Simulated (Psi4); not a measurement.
# M06-L/cc-pVDZ run of AlCNClOF (SMILES O=C=[N][Al]([F])[Cl]), part 2 of 2

Psi4 1.11.

### Step 3. The triplet: energy and forces at UM06-L/cc-pVDZ

File input.dat:

```
memory 2200 MB

molecule geom {
  0 3
  O     -1.726000    -0.301300     2.353900
  C     -1.034500    -0.244700     1.421600
  N     -0.321400    -0.196300     0.461800
  Al     0.694800     0.033100    -0.933400
  F      1.379200    -1.268200    -1.642400
  Cl     1.050000     1.913400    -1.707800
  symmetry c1
}

set reference uks
set puream true
set e_convergence 1e-09
set d_convergence 1e-08
set scf_type pk
set dft_radial_points 99
set dft_spherical_points 590
set maxiter 100

energy_value, wavefunction = gradient("m06-l/cc-pVDZ", return_wfn=True)
oeprop(wavefunction, "QUADRUPOLE", "MAYER_INDICES", "LOWDIN_CHARGES")
```

Command:

```sh
$ psi4 input.dat output.dat -n 1
```

output.dat:

```text
Psi4 1.11 release

gradient() will perform analytic gradient computation.

   => Loading Basis Set <=

    Name: CC-PVDZ
    Role: ORBITAL
    Keyword: BASIS

         ---------------------------------------------------------
                                   SCF
                              UKS Reference
                        1 Threads,   2098 MiB Core
         ---------------------------------------------------------

  ==> Geometry <==

    Molecular point group: c1
    Full point group: C1

    Geometry (in Angstrom), charge = 0, multiplicity = 3:

       Center              X                  Y                   Z               Mass
    ------------   -----------------  -----------------  -----------------  -----------------
         O           -2.028121408990    -0.571370064009     2.800687639259    15.994914619570
         C           -1.336621408990    -0.514770064009     1.868387639259    12.000000000000
         N           -0.623521408990    -0.466370064009     0.908587639259    14.003074004430
         AL           0.392678591010    -0.236970064009    -0.486612360741    26.981538530000
         F            1.077078591010    -1.538270064009    -1.195612360741    18.998403162730
         CL           0.747878591010     1.643329935991    -1.261012360741    34.968852682000

  Running in c1 symmetry.

  Rotational constants: A =      0.13278  B =      0.03903  C =      0.03016 [cm^-1]
  Rotational constants: A =   3980.69711  B =   1170.14690  C =    904.31794 [MHz]
  Nuclear repulsion =  298.716656571062970

  Charge       = 0
  Multiplicity = 3
  Electrons    = 60
  Nalpha       = 31
  Nbeta        = 29

  ==> Algorithm <==

  SCF Algorithm Type is PK.
  DIIS enabled.
  MOM disabled.
  Fractional occupation disabled.
  Guess Type is SAD.
  Energy threshold   = 1.00e-09
  Density threshold  = 1.00e-08
  Integral threshold = 1.00e-12

  ==> Primary Basis <==

  Basis Set: CC-PVDZ
    Blend: CC-PVDZ
    Number of shells: 40
    Number of basis functions: 92
    Number of Cartesian functions: 98
    Spherical Harmonics?: true
    Max angular momentum: 2

  ==> DFT Potential <==

   => LibXC <=

    Version 7.1.2

   => Composite Functional: M06-L <=

    M06-L Meta-GGA XC Functional

    Deriv               =              1
    GGA                 =           TRUE
    Meta                =           TRUE

    Exchange Hybrid     =          FALSE
    MP2 Hybrid          =          FALSE

   => Exchange Functionals <=

    1.0000   XC_MGGA_X_M06_L

   => Correlation Functionals <=

    1.0000   XC_MGGA_C_M06_L

   => LibXC Density Thresholds  <==

    XC_MGGA_C_M06_L:  1.00E-12
    XC_MGGA_X_M06_L:  1.00E-15

   => Molecular Quadrature <=

    Radial Scheme          =       TREUTLER
    Pruning Scheme         =           NONE
    Nuclear Scheme         =       TREUTLER

    Blocking Scheme        =         OCTREE
    BS radius alpha        =              1
    Pruning alpha          =              1
    Radial Points          =             99
    Spherical Points       =            590
    Total Points           =         334600
    Total Blocks           =           2507
    Max Points             =            256
    Max Functions          =             92
    Weights Tolerance      =       1.00E-15

  ==> Integral Setup <==

  Using in-core PK algorithm.
   Calculation information:
      Number of atoms:                   6
      Number of AO shells:              40
      Number of primitives:            188
      Number of atomic orbitals:        98
      Number of basis functions:        92

      Integral cutoff                 1.00e-12
      Number of threads:                 1

  Performing in-core PK
  Using 18305562 doubles for integral storage.
  We computed 269478 shell quartets total.
  Whereas there are 336610 unique shell quartets.

  ==> DiskJK: Disk-Based J/K Matrices <==

    J tasked:                  Yes
    K tasked:                   No
    wK tasked:                  No
    Memory [MiB]:              546
    Schwarz Cutoff:          1E-12

  Cached 50.0% of DFT collocation blocks in 0.815 [GiB].

  Minimum eigenvalue in the overlap matrix is 4.1974409767E-03.
  Reciprocal condition number of the overlap matrix is 1.0689153089E-03.
    Using symmetric orthogonalization.

  ==> Pre-Iterations <==

  SCF Guess: Superposition of Atomic Densities via on-the-fly atomic UHF (no occupation information).

   -------------------------
    Irrep   Nso     Nmo
   -------------------------
     A         92      92
   -------------------------
    Total      92      92
   -------------------------

  ==> Iterations <==

                        Total Energy        Delta E     RMS |[F,P]|

   @UKS iter SAD:  -970.10404706022939   -9.70104e+02   0.00000e+00
   @UKS iter   1:  -969.93434117291292    1.69706e-01   1.08086e-02 DIIS/ADIIS
   @UKS iter   2:  -966.09278414670268    3.84156e+00   2.53254e-02 DIIS/ADIIS
   @UKS iter   3:  -970.04880666998099   -3.95602e+00   9.56361e-03 DIIS/ADIIS
   @UKS iter   4:  -970.18414459026724   -1.35338e-01   7.94426e-03 DIIS/ADIIS
   @UKS iter   5:  -970.45623266104849   -2.72088e-01   3.44708e-03 DIIS/ADIIS
   @UKS iter   6:  -970.45292126952222    3.31139e-03   3.65624e-03 DIIS/ADIIS
   @UKS iter   7:  -970.50962452932845   -5.67033e-02   8.19675e-04 DIIS/ADIIS
   @UKS iter   8:  -970.50309599990146    6.52853e-03   1.13759e-03 DIIS/ADIIS
   @UKS iter   9:  -970.51200298904917   -8.90699e-03   5.52555e-04 DIIS/ADIIS
   @UKS iter  10:  -970.51407572134860   -2.07273e-03   2.49201e-04 DIIS/ADIIS
   @UKS iter  11:  -970.51457660180313   -5.00880e-04   1.17329e-04 DIIS/ADIIS
   @UKS iter  12:  -970.51466974534890   -9.31435e-05   2.51940e-05 DIIS
   @UKS iter  13:  -970.51467361557934   -3.87023e-06   1.65824e-05 DIIS
   @UKS iter  14:  -970.51467551514804   -1.89957e-06   1.94179e-06 DIIS
   @UKS iter  15:  -970.51467552996337   -1.48153e-08   1.41599e-06 DIIS
   @UKS iter  16:  -970.51467554709063   -1.71273e-08   6.39423e-07 DIIS
   @UKS iter  17:  -970.51467555545105   -8.36042e-09   4.12127e-07 DIIS
   @UKS iter  18:  -970.51467555787701   -2.42596e-09   3.50326e-07 DIIS
   @UKS iter  19:  -970.51467555907834   -1.20133e-09   3.24635e-07 DIIS
   @UKS iter  20:  -970.51467555111492    7.96342e-09   3.17933e-07 DIIS
   @UKS iter  21:  -970.51467552787767    2.32372e-08   2.52698e-07 DIIS
   @UKS iter  22:  -970.51467550635300    2.15247e-08   2.01106e-07 DIIS
   @UKS iter  23:  -970.51467550427401    2.07899e-09   8.60902e-08 DIIS
   @UKS iter  24:  -970.51467550428254   -8.52651e-12   3.45387e-08 DIIS
   @UKS iter  25:  -970.51467550429015   -7.61702e-12   1.08185e-08 DIIS
   @UKS iter  26:  -970.51467550429084   -6.82121e-13   2.53591e-09 DIIS
  Energy and wave function converged.

  ==> Post-Iterations <==

   Electrons on quadrature grid:
      Nalpha   =   31.0000002017 ; deviation = 2.017e-07
      Nbeta    =   29.0000001589 ; deviation = 1.589e-07
      Ntotal   =   60.0000003606 ; deviation = 3.606e-07

   @Spin Contamination Metric:   7.091961858E-03
   @S^2 Expected:                2.000000000E+00
   @S^2 Observed:                2.007091962E+00
   @S   Expected:                1.000000000E+00
   @S   Observed:                1.000000000E+00

    Orbital Energies [Eh]
    ---------------------

    Alpha Occupied:

       1A   -101.190506     2A    -55.822421     3A    -24.470049
       4A    -19.105070     5A    -14.296029     6A    -10.202568
       7A     -9.414245     8A     -7.117916     9A     -7.114740
[... 6 lines of this table left out ...]
      28A     -0.350594    29A     -0.321735    30A     -0.311565
      31A     -0.089865

    Alpha Virtual:

      32A     -0.065562    33A     -0.024665    34A     -0.000990
      35A      0.059988    36A      0.098982    37A      0.141099
      38A      0.178476    39A      0.207071    40A      0.232434
[... 16 lines of this table left out ...]
      89A      3.614268    90A      3.620657    91A      3.669465
      92A      3.707574

    Beta Occupied:

       1A   -101.189827     2A    -55.821006     3A    -24.469217
       4A    -19.092672     5A    -14.287487     6A    -10.197397
       7A     -9.413735     8A     -7.117705     9A     -7.112669
[... 6 lines of this table left out ...]
      28A     -0.316131    29A     -0.307935

    Beta Virtual:

      30A     -0.298834    31A     -0.038238    32A     -0.035656
      33A     -0.013795    34A      0.042781    35A      0.060600
      36A      0.091198    37A      0.143115    38A      0.173928
[... 17 lines of this table left out ...]
      90A      3.623376    91A      3.669840    92A      3.707984

    Final Occupation by Irrep:
              A
    DOCC [    29 ]
    SOCC [     2 ]
    NA   [    31 ]
    NB   [    29 ]

  @UKS Final Energy:  -970.51467550429084

   => Energetics <=

    Nuclear Repulsion Energy =            298.7166565710629698
    One-Electron Energy =               -1934.9880171507309115
    Two-Electron Energy =                 744.2045042685325598
    DFT Exchange-Correlation Energy =     -78.4478191931554392
    Empirical Dispersion Energy =           0.0000000000000000
    VV10 Nonlocal Energy =                  0.0000000000000000
    Total Energy =                       -970.5146755042908353

  UHF NO Occupations:
  HONO-2 :   29  A 1.9987548
  HONO-1 :   30  A 1.0000000
  HONO-0 :   31  A 1.0000000
  LUNO+0 :   32  A 0.0012452
  LUNO+1 :   33  A 0.0009291
  LUNO+2 :   34  A 0.0004337
  LUNO+3 :   35  A 0.0003294

Computation Completed

Properties will be evaluated at   0.000000,   0.000000,   0.000000 [a0]

Properties computed using the SCF density matrix

 Multipole Moments:

 ------------------------------------------------------------------------------------
     Multipole            Electronic (a.u.)      Nuclear  (a.u.)        Total (a.u.)
 ------------------------------------------------------------------------------------

 L = 1.  Multiply by 2.5417464519 to convert [e a0] to [Debye]
 Dipole X            :          1.4223268           -2.0728114           -0.6504845
 Dipole Y            :         -0.1021778            0.1651548            0.0629770
 Dipole Z            :         -1.8869133            2.7443706            0.8574573
 Magnitude           :                                                    1.0781137

 ------------------------------------------------------------------------------------

	total time  =         84 seconds =       1.40 minutes

         ------------------------------------------------------------
                                   SCF GRAD
         ------------------------------------------------------------

  ==> Geometry <==

    Molecular point group: c1
    Full point group: C1

    Geometry (in Angstrom), charge = 0, multiplicity = 3:

       Center              X                  Y                   Z               Mass
    ------------   -----------------  -----------------  -----------------  -----------------
         O           -2.028121408990    -0.571370064009     2.800687639259    15.994914619570
         C           -1.336621408990    -0.514770064009     1.868387639259    12.000000000000
         N           -0.623521408990    -0.466370064009     0.908587639259    14.003074004430
         AL           0.392678591010    -0.236970064009    -0.486612360741    26.981538530000
         F            1.077078591010    -1.538270064009    -1.195612360741    18.998403162730
         CL           0.747878591010     1.643329935991    -1.261012360741    34.968852682000

  Nuclear repulsion =  298.716656571062970

  ==> Basis Set <==

  Basis Set: CC-PVDZ
    Blend: CC-PVDZ
    Number of shells: 40
    Number of basis functions: 92
    Number of Cartesian functions: 98
    Spherical Harmonics?: true
    Max angular momentum: 2

  ==> DirectJKGrad: Integral-Direct SCF Gradients <==

    Gradient:                    1
    J tasked:                  Yes
    K tasked:                   No
    wK tasked:                  No
    Integrals threads:           1
    Schwarz Cutoff:          1E-12

  ==> DFT Potential <==

   => LibXC <=

    Version 7.1.2

   => Composite Functional: M06-L <=

    M06-L Meta-GGA XC Functional

    Deriv               =              1
    GGA                 =           TRUE
    Meta                =           TRUE

    Exchange Hybrid     =          FALSE
    MP2 Hybrid          =          FALSE

   => Exchange Functionals <=

    1.0000   XC_MGGA_X_M06_L

   => Correlation Functionals <=

    1.0000   XC_MGGA_C_M06_L

   => LibXC Density Thresholds  <==

    XC_MGGA_C_M06_L:  1.00E-12
    XC_MGGA_X_M06_L:  1.00E-15

   => Molecular Quadrature <=

    Radial Scheme          =       TREUTLER
    Pruning Scheme         =           NONE
    Nuclear Scheme         =       TREUTLER

    Blocking Scheme        =         OCTREE
    BS radius alpha        =              1
    Pruning alpha          =              1
    Radial Points          =             99
    Spherical Points       =            590
    Total Points           =         334600
    Total Blocks           =           2507
    Max Points             =            256
    Max Functions          =             92
    Weights Tolerance      =       1.00E-15

  -Total Gradient:
     Atom            X                  Y                   Z
    ------   -----------------  -----------------  -----------------
       1        0.058684833767     0.004803728546    -0.079193089326
       2       -0.006073919673    -0.000007480058     0.008178048680
       3       -0.026313834444    -0.001191200100     0.035405708186
       4       -0.009613951056    -0.014595713482     0.014898186660
       5       -0.015110949004     0.031712634310     0.015251236096
       6       -0.002012483830    -0.021055548647     0.006103884172

	total time  =         22 seconds =       0.37 minutes

Properties will be evaluated at   0.000000,   0.000000,   0.000000 [a0]
OEProp: No title given, name of density matrix used for the following properties is 'SCF alpha density'

 Multipole Moments:

 ------------------------------------------------------------------------------------
     Multipole            Electronic (a.u.)      Nuclear  (a.u.)        Total (a.u.)
 ------------------------------------------------------------------------------------

 L = 1.  Multiply by 2.5417464519 to convert [e a0] to [Debye]
 Dipole X            :          1.4223268           -2.0728114           -0.6504845
 Dipole Y            :         -0.1021778            0.1651548            0.0629770
 Dipole Z            :         -1.8869133            2.7443706            0.8574573
 Magnitude           :                                                    1.0781137

 L = 2.  Multiply by 1.3450342976 to convert [e a0^2] to [Debye ang]
 Quadrupole XX       :       -277.4590877          243.9070288          -33.5520589
 Quadrupole XY       :        -70.8674389           72.1579467            1.2905079
 Quadrupole XZ       :        339.5706578         -337.4553454            2.1153123
[... 5 lines of this table left out ...]
 Traceless ZZ        :       -146.1073336          146.3439781            0.2366445

 ------------------------------------------------------------------------------------
  Lowdin Charges: (a.u.)
   Center  Symbol    Alpha    Beta     Spin     Total
       1     O     4.14348  3.68167  0.46181  0.17485
       2     C     3.23741  2.90468  0.33273 -0.14210
       3     N     3.69917  3.15106  0.54812  0.14977
       4    AL     6.84273  6.29856  0.54417 -0.14128
       5     F     4.58165  4.56522  0.01643 -0.14688
       6    CL     8.49555  8.39881  0.09673  0.10564

  Total alpha = 31.00000, Total beta = 29.00000, Total charge =  0.00000

  Mayer Bond Indices:

  Total Bond Index:
  Irrep: 1 Size: 6 x 6

                 1                   2                   3                   4                   5

    1     0.00000000000000     1.97277857277124     0.23792963161907     0.07609276151464     0.00471287115575
    2     1.97277857277124     0.00000000000000     1.77473990252121     0.25155735228582     0.01016790535428
    3     0.23792963161907     1.77473990252121     0.00000000000000     0.91031533531599     0.01131626699639
    4     0.07609276151464     0.25155735228582     0.91031533531599     0.00000000000000     1.00989959847956
    5     0.00471287115575     0.01016790535428     0.01131626699639     1.00989959847956     0.00000000000000
    6     0.04834079764713     0.02033320981814     0.08803342018145     1.12155344936833     0.01706140425633

                 6

    1     0.04834079764713
    2     0.02033320981814
    3     0.08803342018145
    4     1.12155344936833
    5     0.01706140425633
    6     0.00000000000000

  Alpha Contribution:
  Irrep: 1 Size: 6 x 6

                 1                   2                   3                   4                   5

    1     0.00000000000000     0.83989390008038     0.06838307994247     0.06379099817345     0.00274281038332
    2     0.83989390008038     0.00000000000000     0.88472943086849     0.23187032273473     0.00955266356436
    3     0.06838307994247     0.88472943086849     0.00000000000000     0.53648197918018     0.00579490191551
    4     0.06379099817345     0.23187032273473     0.53648197918018     0.00000000000000     0.48952934436804
    5     0.00274281038332     0.00955266356436     0.00579490191551     0.48952934436804     0.00000000000000
    6     0.00356576255612     0.01308060531372     0.00993396191723     0.53941820709447     0.00710260756964

                 6

    1     0.00356576255612
    2     0.01308060531372
    3     0.00993396191723
    4     0.53941820709447
    5     0.00710260756964
    6     0.00000000000000

  Beta Contribution:
  Irrep: 1 Size: 6 x 6

                 1                   2                   3                   4                   5

    1     0.00000000000000     1.13288467269086     0.16954655167660     0.01230176334119     0.00197006077243
    2     1.13288467269086     0.00000000000000     0.89001047165272     0.01968702955109     0.00061524178992
    3     0.16954655167660     0.89001047165272     0.00000000000000     0.37383335613581     0.00552136508088
    4     0.01230176334119     0.01968702955109     0.37383335613581     0.00000000000000     0.52037025411152
    5     0.00197006077243     0.00061524178992     0.00552136508088     0.52037025411152     0.00000000000000
    6     0.04477503509101     0.00725260450442     0.07809945826422     0.58213524227386     0.00995879668669

                 6

    1     0.04477503509101
    2     0.00725260450442
    3     0.07809945826422
    4     0.58213524227386
    5     0.00995879668669
    6     0.00000000000000

  Atomic Valences:

 #  #
 Irrep: 1
      1:    2.339854634707830
      2:    4.029576942750683
      3:    3.022334556634112
      4:    3.369418496964340
      5:    1.053158046242314
      6:    1.295322281271376

    Psi4 run time: 0:01:45.84
```

Run time: 1.8 min. Hardware: 1 thread of AMD EPYC 9R45 (Zen 5), shared host; peak memory 1.3 GiB.

### Step 4. Outcome

What follows sums up all 2 parts.

At M06-L/cc-pVDZ:

| quantity | value |
| --- | --- |
| singlet: total energy | -970.74530 Eh |
| singlet: dipole moment | 0.42 D |
| singlet: HOMO energy | -7.86 eV |
| singlet: LUMO energy | -1.41 eV |
| singlet: HOMO–LUMO gap | 6.45 eV |
| triplet: total energy | -970.51468 Eh |
| triplet: dipole moment | 2.74 D |
| triplet: HOMO energy (highest over α and β) | -2.45 eV |
| triplet: ⟨S²⟩ | 2.007 |
| triplet: largest force on an atom | 5.075 eV/Å |
| vertical energy of the triplet above the singlet | 6.276 eV |

**Reading.** At this shape the triplet lies 6.28 eV (145 kcal/mol) above the singlet.
